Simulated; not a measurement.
## Time against size: PBE0, alkane series in def2-svp, on 1 × GB200

Program: an electronic-structure code. No other job shared the machine, and each run was timed once from launch to exit. Hardware: a node with four NVIDIA GB200 cards and 144 Grace (Neoverse V2) cores. Times and memory are rounded to two significant figures, and ratios are formed from the unrounded values. A row is a single run, so small differences between rows aren't established. System services beside the runs took up to 5 cores (rounded up). Runs with a thread on every core shared the cores with them. Precision is the program's default, which can work at lower precision in parts of a run. Card memory is the largest of readings taken every 0.4 s, so short peaks can be missed, and it isn't given for runs under about 3 s. It shows what a run took, which needn't be the least that it can run in: the program holds more work at once where threads and free memory allow. The program fits or factors the two-electron integrals of a Gaussian basis by default. It has two schemes, and a run can build a set of factors by either or by both: the log gives each set's size, with a bound on the integrals' error for one scheme and none for the other.

The smallest member is CH4 (alkane series). Its input:

```yaml
crystal:
  periodic: [false, false, false]
  atoms:
    - { symbol: C, position_ang: [0.0000, 0.0000, 0.0000] }
    - { symbol: H, position_ang: [0.0000, -0.6351, 0.8924] }
    - { symbol: H, position_ang: [0.0000, -0.6351, -0.8924] }
    - { symbol: H, position_ang: [-0.9131, 0.6044, 0.0000] }
    - { symbol: H, position_ang: [0.9131, 0.6044, 0.0000] }
basis:
  gaussian: { orbitals: def2-svp }
hamiltonian: { xc: pbe0 }
```

Command, without the flags for output files and display:

```bash
dft run input.yaml --backend cuda --devices 1
```

| formula | electrons | basis functions | integral factors | SCF iterations | threads | wall time | stage clocks | outside them | CPU time | host memory (GiB) | fullest card (GiB) |
| --- | --- | --- | --- | --- | --- | --- | --- | --- | --- | --- | --- |
| CH4 | 10 | 34 | 390 (no error bound) | 12 | 144 | 1.1 s | 0.41 s | 0.64 s | 11 s | 0.90 |  |
| C3H8 | 26 | 82 | 938 (no error bound) | 15 | 144 | 1.0 s | 0.43 s | 0.62 s | 19 s | 0.92 |  |
| C5H12 | 42 | 130 | 1486 (no error bound) | 17 | 144 | 2.1 s | 1.5 s | 0.64 s | 98 s | 0.90 |  |
| C8H18 | 66 | 202 | 2308 (no error bound) | 18 | 144 | 3.0 s | 1.8 s | 1.2 s | 2.0 min | 0.92 | 2.1 |
| C20H42 | 162 | 490 | 5596 (no error bound) | 18 | 144 | 3.0 s | 2.4 s | 0.62 s | 2.5 min | 1.1 | 7.9 |

The stage clocks are the program's own; these runs have one, the mean-field stage. The mean-field stage is one clock over all work up to the reference state: integrals, SCF, the wait for a card to open. Outside lie the rest of start-up and exit.

SCF iterations count the mean-field evaluations that the program logged over all starts and steps, those after a first convergence included.

Of the smallest member's 1.1 s, 0.64 s lies outside the stage clocks, so the wall time grows less with size than the clocked work: from 34 to 490 basis functions the wall time changes by a factor of 2.8, and the time on the stage clocks by 5.7. The smallest member has under 2 s on the stage clocks, so these factors are rough.

How long does the member with 298 basis functions take (C12H26)?

2.7 s, in 18 SCF iterations, with 0.95 GiB of host memory. Of the wall time 2.2 s is on the stage clocks and 0.56 s outside. The mean-field stage holds the wait for the card to open, which has no clock of its own, so a stage this short says little about the card's speed.
